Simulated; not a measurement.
# HfZnCd3: one candidate structure

Where does HfZnCd3 go from the start given, cubic perovskite type (Pm-3m, No. 221)?

Program: an electronic-structure code. Level of theory: DFT r2SCAN, scalar-relativistic, plane waves, PAW. These are calculated values, not measurements.

## (1) Starting point

The structure is cubic, space group Pm-3m (No. 221). Conventional cell: a = 4.637 Å, b = 4.637 Å, c = 4.637 Å, α = 90.00°, β = 90.00°, γ = 90.00°. Hf (site symmetry m-3m) is surrounded by 6 Cd at 2.32 Å. Zn (site symmetry m-3m) is surrounded by 12 Cd at 3.28 Å. Cd (site symmetry 4/mmm) is surrounded by 2 Hf at 2.32 Å.

Structure file:

```cif
data_structure
_symmetry_space_group_name_H-M 'P 1'
_symmetry_Int_Tables_number 1
_cell_length_a 4.6375
_cell_length_b 4.6375
_cell_length_c 4.6375
_cell_angle_alpha 90.000
_cell_angle_beta 90.000
_cell_angle_gamma 90.000
_cell_volume 99.73
loop_
_atom_site_label
_atom_site_type_symbol
_atom_site_fract_x
_atom_site_fract_y
_atom_site_fract_z
_atom_site_occupancy
Hf1 Hf 0.50000 0.50000 0.50000 1
Zn1 Zn 0.00000 0.00000 0.00000 1
Cd1 Cd 0.00000 0.50000 0.50000 1
Cd2 Cd 0.50000 0.00000 0.50000 1
Cd3 Cd 0.50000 0.50000 0.00000 1
```

## (2) A first look at the start

Contents of input.yaml:

```yaml
crystal:
  lattice:
    - [4.6374679864, 0.0, 0.0]
    - [0.0, 4.6374679864, 0.0]
    - [0.0, 0.0, 4.6374679864]
  atoms:
    - { symbol: Hf, position: [0.5, 0.5, 0.5] }
    - { symbol: Zn, position: [0.0, 0.0, 0.0] }
    - { symbol: Cd, position: [0.0, 0.5, 0.5] }
    - { symbol: Cd, position: [0.5, 0.0, 0.5] }
    - { symbol: Cd, position: [0.5, 0.5, 0.0] }
basis:
  ecutwfc: 500
kpoints:
  mp_grid: { grid: [4, 4, 4] }
hamiltonian:
  xc: r2scan
scf:
  occupations: { method: gaussian, width: 0.1 }
  lower_state_search: "off"
output:
  forces: true
  stress: true
  eigenvalues: true
```

Launch:

```bash
$ dft run input.yaml --threads 1 --pin off --max-ram 2560MiB --backend cpu --events-out ev --progress --plain --runs-dir out
```

The log of the run, shortened:

```text
[...]
SCF converged after 10 iterations
Free energy (F): -43851.399952 eV
[...]
E sigma→0 (E₀):  -43851.386961 eV
Entropy (-TS):   -0.025982 eV (-5.196 meV/atom)
Fermi energy:    15.233986 eV
[...]
--- Forces (eV/Å), atoms counted from 1 ---
  atom   1  Hf     0.00000000     0.00000000    -0.00000000
  atom   2  Zn    -0.00000000     0.00000000     0.00000000
  atom   3  Cd     0.00000000     0.00000000     0.00000000
  atom   4  Cd     0.00000000    -0.00000000     0.00000000
  atom   5  Cd     0.00000000     0.00000000     0.00000000
[...]
--- Stress (GPa, compression-positive) ---
       44.716633       0.000000       0.000000
        0.000000      44.716633       0.000000
        0.000000       0.000000      44.716633
  P = ⅓ Tr σ = 44.7166 GPa (447.166 kbar)
--- Band table (eV; the first three rows and the last of 10) ---
[...]
```

Run time: 15 s. Hardware: 1 thread of Arm Neoverse V1, shared host; peak memory 0.61 GiB.

Read-out: pressure 44.7 GPa, largest force 0.00 eV/Å, gap on this mesh none (metal). With stress or forces this large, a rough relaxation on a coarse mesh goes ahead of the careful one.

## (3) Coarse relaxation

input.yaml: that of step 2 with these lines changed.

```diff
@@ -24 +24,6 @@
   eigenvalues: true
+relax:
+  adjacent_minimum: "off"
+  f_tol: 0.04
+  max_steps: 70
+  cell: { stress_tol: 0.4 }
```

Launch:

```bash
$ dft run input.yaml --threads 1 --pin off --max-ram 2560MiB --backend cpu --events-out ev --progress --plain --runs-dir out
```

The log of the run:

```text
Warning: RAYON_NUM_THREADS=1 ignored (pool sized by the plan → 1); use --threads N
Engine: dft, aarch64-unknown-linux-gnu
Pseudopotentials: kind: paw
Pseudopotential: Hf, paw, valence charge 26, recommended cutoff 500 eV (meta_gga), Hf.paw
Pseudopotential: Zn, paw, valence charge 12, recommended cutoff 500 eV (meta_gga), Zn.paw
Pseudopotential: Cd, paw, valence charge 20, recommended cutoff 500 eV (meta_gga), Cd.paw
Functional definition: r2SCAN
  parameter k0 = 0.174
  parameter k1 = 0.065
  parameter a1 = 4.9479
  exchange = r2scan_x(k0 = k0, k1 = k1, a1 = a1)
  correlation = r2scan_c
Crystal: 5 atoms, lattice volume = 99.734 Å³
Basis set: ecut = 500 eV, 2517 PW (Γ), exchange–correlation on 144×144×144 points (64 copies of the dense FFT grid, shifted against one another)
Bands: 59, of which v1, the nominal top of the filled ones, is band 49 counted from 1 (48 counted from 0)
Symmetry: 48 space group operations
Space group: Pm-3m (ITA 221), of the structure as read, at distance tolerance 4.6e-5 Å
k-points: 10 of 64
Non-local potential: Hf, projectors of the file, l = 0: 3, l = 1: 2, l = 2: 2, l = 3: 3
Non-local potential: Zn, projectors of the file, l = 0: 2, l = 1: 2, l = 2: 3, l = 3: 1
Non-local potential: Cd, projectors of the file, l = 0: 3, l = 1: 2, l = 2: 2, l = 3: 1
PAW form: soft (Blöchl's): semilocal exchange-correlation on the pseudo side does not see the compensation charge
PAW frozen core: Hf, regenerated for the run's functional (the file was generated under x = pbe(κ = 0.804, μ = 0.2195149727645171), c = pbe(β = 0.06672455060314922))
PAW frozen core: Zn, regenerated for the run's functional (the file was generated under x = pbe(κ = 0.804, μ = 0.2195149727645171), c = pbe(β = 0.06672455060314922))
PAW frozen core: Cd, regenerated for the run's functional (the file was generated under x = pbe(κ = 0.804, μ = 0.2195149727645171), c = pbe(β = 0.06672455060314922))
PAW one-centre angular grid: Hf, 974 points (default); XC on 160 Gauss nodes
PAW one-centre angular grid: Zn, 590 points (default); XC on 261 of its mesh's 2673 points in the sphere
PAW one-centre angular grid: Cd, 590 points (default); XC on 160 Gauss nodes
Initial density: superposition of atomic densities (neutral atoms: chi_scale 0, normalization atom), corrected by the library's trained network
Initial wavefunctions: pseudopotential atomic-orbital guess
Functional: x = r2scan, c = r2scan; τ floored in thin density (d = 2e-4 eV/Å³)
SCF iter   1: F=-43851.326783 eV  HF=-43851.036408 eV  |F-HF|=2.90e-1  |Δ(HF+E_count)|=         —  Δρ=1.14e-2  dr2=9.74e-2  dr2_τ=8.03e-2  ethr=1.77e-3  ⟨swp⟩=5.8  Hψ=2248  notcnv=0  defer=5
preconditioner: auto → Kerker (q_TF=auto, 2.720 Å⁻¹)  [metal: Δε(μ)=0.094 eV  Ē_g=13.031 eV  σ=0.100 eV  W_gap=0.44  n_scr=32 (ndim 8)  ℏωp=30.2 eV  f_vac=0.007  D(μ)=4.60/eV (n_scr^D=32)]
SCF iter   2: F=-43851.383223 eV  HF=-43851.351592 eV  |F-HF|=3.16e-2  |Δ(HF+E_count)|=   3.15e-1  Δρ=5.07e-3  dr2=2.84e-2  dr2_τ=1.23e-3  ethr=9.93e-5  ⟨swp⟩=2.0  Hψ=1219  notcnv=0  defer=31
SCF iter   3: F=-43851.396970 eV  HF=-43851.398860 eV  |F-HF|=1.89e-3  |Δ(HF+E_count)|=   4.73e-2  Δρ=3.85e-3  dr2=9.16e-3  dr2_τ=6.76e-4  ethr=2.90e-5  ⟨swp⟩=2.0  Hψ=985  notcnv=0  defer=31
SCF iter   4: F=-43851.399282 eV  HF=-43851.399323 eV  |F-HF|=4.11e-5  |Δ(HF+E_count)|=   4.63e-4  Δρ=1.26e-3  dr2=1.64e-3  dr2_τ=4.86e-5  ethr=9.34e-6  ⟨swp⟩=2.0  Hψ=974  notcnv=0  defer=31
SCF iter   5: F=-43851.399418 eV  HF=-43851.400021 eV  |F-HF|=6.03e-4  |Δ(HF+E_count)|=   6.98e-4  Δρ=6.35e-4  dr2=5.60e-4  dr2_τ=3.11e-5  ethr=1.67e-6  ⟨swp⟩=2.0  Hψ=997  notcnv=0  defer=31
SCF iter   6: F=-43851.399936 eV  HF=-43851.399953 eV  |F-HF|=1.63e-5  |Δ(HF+E_count)|=   6.84e-5  Δρ=2.44e-4  dr2=7.33e-5  dr2_τ=5.00e-6  ethr=5.71e-7  ⟨swp⟩=2.0  Hψ=975  notcnv=0  defer=31
SCF iter   7: F=-43851.399946 eV  HF=-43851.399948 eV  |F-HF|=1.97e-6  |Δ(HF+E_count)|=   4.89e-6  Δρ=9.29e-5  dr2=1.16e-5  dr2_τ=8.28e-7  ethr=7.48e-8  ⟨swp⟩=2.0  Hψ=935  notcnv=0  defer=31
SCF iter   8: F=-43851.399952 eV  HF=-43851.399951 eV  |F-HF|=5.47e-7  |Δ(HF+E_count)|=   3.37e-6  Δρ=4.13e-5  dr2=1.53e-6  dr2_τ=7.01e-8  ethr=1.18e-8  ⟨swp⟩=2.0  Hψ=958  notcnv=0  defer=31
SCF iter   9: F=-43851.399952 eV  HF=-43851.399952 eV  |F-HF|=6.93e-8  |Δ(HF+E_count)|=   8.81e-7  Δρ=1.97e-5  dr2=2.76e-7  dr2_τ=2.40e-8  ethr=1.56e-9  ⟨swp⟩=2.0  Hψ=983  notcnv=0  defer=31
SCF iter  10: F=-43851.399952 eV  HF=-43851.399952 eV  |F-HF|=1.31e-8  |Δ(HF+E_count)|=   1.47e-7  Δρ=7.12e-6  dr2=3.81e-8  dr2_τ=2.68e-9  ethr=1.02e-10  ⟨swp⟩=8.8  Hψ=2472  notcnv=0
SCF 1 converged in 10 iterations: F = -43851.399952 eV  dr2 = 3.81e-8
relax step   1: F+E_penalty+E_count = -43851.39995218 eV  Δ(F+E_penalty+E_count) = +0.000e0 eV  max|allowed force component| = 4.527e-28 eV/Å  Δτ_max = 0.0000 Å  P = +44.717 GPa  Ω = 99.734 Å³  (10 SCF iters, dr2 threshold 1.00e-7 eV, accepted)
[... from here on, the SCF cycles and remarks between the steps are left out ...]
relax step   2: F+E_penalty+E_count = -43854.53607926 eV  Δ(F+E_penalty+E_count) = -3.136e0 eV  max|allowed force component| = 1.635e-28 eV/Å  Δτ_max = 0.0000 Å  P = +23.401 GPa  Ω = 115.043 Å³  energy of the carried Pulay correction = -8.020e-3 eV  (10 SCF iters, dr2 threshold 5.00e-7 eV, accepted)
relax step   3: F+E_penalty+E_count = -43856.28574673 eV  Δ(F+E_penalty+E_count) = -1.750e0 eV  max|allowed force component| = 3.643e-29 eV/Å  Δτ_max = 0.0000 Å  P = +11.496 GPa  Ω = 131.858 Å³  energy of the carried Pulay correction = -1.562e-2 eV  (10 SCF iters, dr2 threshold 5.00e-7 eV, accepted)
relax step   4: F+E_penalty+E_count = -43857.15319003 eV  Δ(F+E_penalty+E_count) = -8.674e-1 eV  max|allowed force component| = 1.112e-28 eV/Å  Δτ_max = 0.0000 Å  P = +4.553 GPa  Ω = 150.220 Å³  energy of the carried Pulay correction = -2.277e-2 eV  (9 SCF iters, dr2 threshold 5.00e-7 eV, accepted)
relax step   5: F+E_penalty+E_count = -43857.45767879 eV  Δ(F+E_penalty+E_count) = -3.045e-1 eV  max|allowed force component| = 5.811e-29 eV/Å  Δτ_max = 0.0000 Å  P = +0.650 GPa  Ω = 170.748 Å³  energy of the carried Pulay correction = -2.966e-2 eV  (10 SCF iters, dr2 threshold 5.00e-7 eV, accepted)
relax step   6: F+E_penalty+E_count = -43857.46341750 eV  Δ(F+E_penalty+E_count) = -5.739e-3 eV  max|allowed force component| = 4.828e-29 eV/Å  Δτ_max = 0.0000 Å  P = -0.204 GPa  Ω = 176.057 Å³  energy of the carried Pulay correction = -3.128e-2 eV  (8 SCF iters, dr2 threshold 5.00e-7 eV, accepted)
relax step   7: F+E_penalty+E_count = -43857.52792544 eV  Δ(F+E_penalty+E_count) = -6.451e-2 eV  max|allowed force component| = 6.239e-29 eV/Å  Δτ_max = 0.0000 Å  P = +0.232 GPa  Ω = 176.057 Å³  stress off target by 2.32e-1 GPa  SCF on the basis re-selected at this cell (its energy is not comparable with the rows above)  (9 SCF iters)
basis re-selected at this cell: Δ(F+E_penalty+E_count) = -6.451e-2 eV, ΔP = +0.436 GPa vs the last step (what re-selecting the basis moved, of the pressure what is left beyond the Pulay correction that the steps carried, after the strain that the cell walked since its last selection, with what the two solves' SCF thresholds leave and, on support functions, any second-order correction that the steps lacked; it is no measure of the basis error at this ecutwfc). The dense FFT grid was sized anew with the basis: this SCF ran on 45×45×45 points, the steps before it on 36×36×36, so part of this shift can come from that change (see relax.cell in the input reference). This SCF's stress stands 2.32e-1 GPa from its target on what of the cell is left free (relax.cell.stress_tol is 4.00e-1 GPa) and its largest allowed force component is 6.24e-29 eV/Å (relax.f_tol is 4.00e-2 eV/Å): within both
SCF converged after 9 iterations
Free energy (F): -43857.527925 eV
Harris-Foulkes:  -43857.527925 eV  (|F-HF|=1.98e-9)
Internal energy: -43857.500973 eV  (E = F + TS)
E sigma→0 (E₀):  -43857.514449 eV
Entropy (-TS):   -0.026952 eV (-5.390 meV/atom)
Fermi energy:    7.101985 eV
--- Per-component energies (eV) ---
  E_band       = -1985.078920
  E_kinetic    = 2069.847682
  E_local      = -22363.961276  (includes V_loc(G=0)·N_el)
  E_nonlocal   = -537.032099
  E_hartree    = 10258.455083
  E_xc         = -907.483854
  E_vxc        = -1081.360313  (∫ρ·V_xc dr)
  E_paw        = -21112.396940  (= ΣΔE_a)
  E_vpaw       = -661.465503  (= ΣTr[D̂ρ^β])
  E_aug_tail   = -0.000035  (compensation charges beyond the density's cutoff)
  E_vtau       = 71.982324  (kinetic-family band-sum trace: ∫τ·v_τ [+ j·A + Jᵃ·Aᵃ] dr)
  E_ewald      = -11263.374126
  E_core_change = -1.555409  (= ΣΔE_core)
  E_smearing   = -0.026952  (= −TS)
  E_closure    = -0.000000  (closes the sum)
  Σ components = -43857.527925   (vs F -43857.527925, Δ=0.00e0)
--- Forces (eV/Å), atoms counted from 1 ---
  atom   1  Hf    -0.00000000     0.00000000     0.00000000
  atom   2  Zn     0.00000000     0.00000000     0.00000000
  atom   3  Cd     0.00000000    -0.00000000     0.00000000
  atom   4  Cd    -0.00000000     0.00000000     0.00000000
  atom   5  Cd     0.00000000    -0.00000000     0.00000000
  max |Σ_I F_I| component: 7.63e-29 eV/Å
--- Stress (GPa, compression-positive) ---
        0.231689       0.000000       0.000000
        0.000000       0.231689       0.000000
        0.000000       0.000000       0.231689
  P = ⅓ Tr σ = 0.2317 GPa (2.317 kbar)
--- Band table (eV; the first three rows and the last of 10) ---
  k-point 0: bands = ["-98.4550", "-98.4549", "-98.4549", "-58.6445", "-58.6445", "-58.6445", "-58.5494", "-58.5494", "-58.5494", "-58.5494", "-58.5494", "-58.5494", "-57.2627", "-25.3048", "-25.3048", "-25.3048", "-5.7304", "-5.7085", "-5.7085", "-5.7085", "-5.6917", "-5.6917", "-5.6917", "-2.3486", "-2.1634", "-2.1634", "-2.0500", "-2.0500", "-2.0500", "-1.7158", "-1.7158", "-1.6808", "-1.6808", "-1.6808", "-1.6506", "-1.6506", "-1.6506", "-1.5604", "0.3795", "0.3795", "0.3868", "0.3868", "0.3868", "1.0665", "4.6217", "4.6217", "5.6178", "7.0110", "7.0110", "7.0110", "8.7732", "8.7732", "8.7732", "11.1396", "11.1396", "11.1396", "11.6561", "11.6561", "11.6561"]
[... 3 lines left out ...]
--- Relaxed structure (6 steps of the walk, 6 accepted, 1 SCFs on fresh bases) ---
  F+E_penalty+E_count = -43857.52792544 eV   max|allowed force component| = 6.239e-29 eV/Å   (the final SCF, on the basis selected at the relaxed cell)
  cell:  # Å, volume = 176.0567 Å³
    - [5.604680813219291, -3.40448241210952e-33, -5.649394503535891e-33]
    - [-1.863738456599731e-33, 5.604680813219291, 1.2839532962581572e-34]
    - [-5.649394503535891e-33, 1.2839532962581572e-34, 5.604680813219291]
  atoms:
    - { symbol: Hf, position: [0.5, 0.5, 0.5] }
    - { symbol: Zn, position: [7.19849404905459e-34, -2.408726854868648e-34, -1.6611909343836832e-35] }
    - { symbol: Cd, position: [9.69028045055407e-35, 0.5, 0.5] }
    - { symbol: Cd, position: [0.5, -1.3012662319469367e-34, 0.5] }
    - { symbol: Cd, position: [0.5, 0.5, -2.76865155745518e-36] }
```

It took 1.8 min on 1 thread of Arm Neoverse V1, shared host; peak memory 0.89 GiB.

Step by step:

| step | E - E(step 1) (eV/cell) | largest force component (eV/Å) | pressure (GPa) | volume (Å³) |
| --- | --- | --- | --- | --- |
| 1 | 0.0000 | 0.0000 | 44.72 | 99.73 |
| 2 | -3.1361 | 0.0000 | 23.40 | 115.04 |
| 3 | -4.8858 | 0.0000 | 11.50 | 131.86 |
| 4 | -5.7532 | 0.0000 | 4.55 | 150.22 |
| 5 | -6.0577 | 0.0000 | 0.65 | 170.75 |
| 6 | -6.0635 | 0.0000 | -0.20 | 176.06 |
| 7 | -6.1280 | 0.0000 | 0.23 | 176.06 |

Step 1 is the start. Step 7 repeats the geometry before it on a plane-wave basis chosen anew for that cell, so its energy need not be comparable with the rows above.

|  | before | after | change |
| --- | --- | --- | --- |
| a (Å) | 4.637 | 5.605 | +20.9 % |
| b (Å) | 4.637 | 5.605 | +20.9 % |
| c (Å) | 4.637 | 5.605 | +20.9 % |
| volume (Å³/atom) | 19.95 | 35.21 | +76.5 % |
| shortest distance (Å) | 2.319 | 2.802 | +20.9 % |
| space group (0.01 Å) | Pm-3m | Pm-3m | same |

Forces and stress were held to the start's 48 operations: a distortion of lower symmetry was not tested.

## (4) Full relaxation

Contents of input.yaml:

```yaml
crystal:
  lattice:
    - [5.6046808132, 0.0, 0.0]
    - [0.0, 5.6046808132, 0.0]
    - [0.0, 0.0, 5.6046808132]
  atoms:
    - { symbol: Hf, position: [0.5, 0.5, 0.5] }
    - { symbol: Zn, position: [0.0, 0.0, 0.0] }
    - { symbol: Cd, position: [0.0, 0.5, 0.5] }
    - { symbol: Cd, position: [0.5, 0.0, 0.5] }
    - { symbol: Cd, position: [0.5, 0.5, 0.0] }
basis:
  ecutwfc: 500
kpoints:
  mp_grid: { grid: [8, 8, 8] }
hamiltonian:
  xc: r2scan
scf:
  occupations: { method: gaussian, width: 0.1 }
output:
  forces: true
  stress: true
  eigenvalues: true
relax:
  adjacent_minimum: "off"
  f_tol: 0.01
  max_steps: 80
  cell: { stress_tol: 0.05 }
```

Launch:

```bash
$ dft run input.yaml --threads 1 --pin off --max-ram 2560MiB --backend cpu --events-out ev --progress --plain --runs-dir out
```

The log of the run, shortened:

```text
Warning: RAYON_NUM_THREADS=1 ignored (pool sized by the plan → 1); use --threads N
[...]
[... 5 set-up lines as earlier in the session ...]
[...]
Crystal: 5 atoms, lattice volume = 176.057 Å³
Basis set: ecut = 500 eV, 4457 PW (Γ), exchange–correlation on 180×180×180 points (64 copies of the dense FFT grid, shifted against one another)
Bands: 59, of which v1, the nominal top of the filled ones, is band 49 counted from 1 (48 counted from 0)
[... 1 set-up line as earlier in the session ...]
Space group: Pm-3m (ITA 221), of the structure as read, at distance tolerance 5.6e-5 Å
k-points: 35 of 512
[...]
--- Stress (GPa, compression-positive) ---
        0.027897      -0.000000       0.000000
        0.000000       0.027897       0.000000
        0.000000       0.000000       0.027897
  P = ⅓ Tr σ = 0.0279 GPa (0.279 kbar)
--- Band table (eV; the first three rows and the last of 35) ---
[...]
--- Relaxed structure (3 steps of the walk, 3 accepted, 1 SCFs on fresh bases) ---
  F+E_penalty+E_count = -43857.49611113 eV   max|allowed force component| = 2.398e-29 eV/Å   (the final SCF, on the basis selected at the relaxed cell)
  cell:  # Å, volume = 181.3306 Å³
    - [5.660094530473106, -1.79753461476142e-33, -3.851859888774472e-34]
    - [-7.703719777548943e-34, 5.660094530473106, 0.0]
    - [1.283953296258157e-34, 0.0, 5.660094530473106]
  atoms:
    - { symbol: Hf, position: [0.5, 0.5, 0.5] }
    - { symbol: Zn, position: [5.039889597265861e-35, -1.345879607952418e-35, 1.2313366626997216e-35] }
    - { symbol: Cd, position: [-1.1454294569356851e-36, 0.5, 0.5] }
    - { symbol: Cd, position: [0.5, 3.8085529330901705e-35, 0.5] }
    - { symbol: Cd, position: [0.5, 0.5, -4.868075177867096e-36] }
```

Run time: 4.6 min. Hardware: 1 thread of Arm Neoverse V1, shared host; peak memory 1 GiB.

Step by step:

| step | E - E(step 1) (eV/cell) | largest force component (eV/Å) | pressure (GPa) | volume (Å³) |
| --- | --- | --- | --- | --- |
| 1 | 0.0000 | 0.0000 | 0.58 | 176.06 |
| 2 | -0.0064 | 0.0000 | 0.29 | 178.69 |
| 3 | -0.0082 | 0.0000 | 0.02 | 181.33 |
| 4 | -0.0097 | 0.0000 | 0.03 | 181.33 |

Step 1 is the start. Step 4 repeats the geometry before it on a plane-wave basis chosen anew for that cell, so its energy need not be comparable with the rows above.

|  | before | after | change |
| --- | --- | --- | --- |
| a (Å) | 5.605 | 5.660 | +1.0 % |
| b (Å) | 5.605 | 5.660 | +1.0 % |
| c (Å) | 5.605 | 5.660 | +1.0 % |
| volume (Å³/atom) | 35.21 | 36.27 | +3.0 % |
| shortest distance (Å) | 2.802 | 2.830 | +1.0 % |
| space group (0.01 Å) | Pm-3m | Pm-3m | same |

Forces and stress were held to the start's 48 operations: a distortion of lower symmetry was not tested.

## (5) Results

Formation energies count from the elements, computed with the same settings in runs not shown here.

```
                          quantity                                                                      value
                              cell  a = 5.660 Å, b = 5.660 Å, c = 5.660 Å, α = 90.00°, β = 90.00°, γ = 90.00°
                       space group                                                            Pm-3m (No. 221)
                            volume                                                              36.27 Å³/atom
                   gap on the mesh                                                               none (metal)
formation energy from the elements                                                             +1.161 eV/atom
```

What this shows: The space group stayed Pm-3m, and from the first guess the volume went from 19.95 to 36.27 Å³/atom. The formation energy of +1.16 eV/atom is positive, so the elements lie lower than this structure; another structure of the compound can lie lower. The runs treat Hf without spin-orbit coupling.
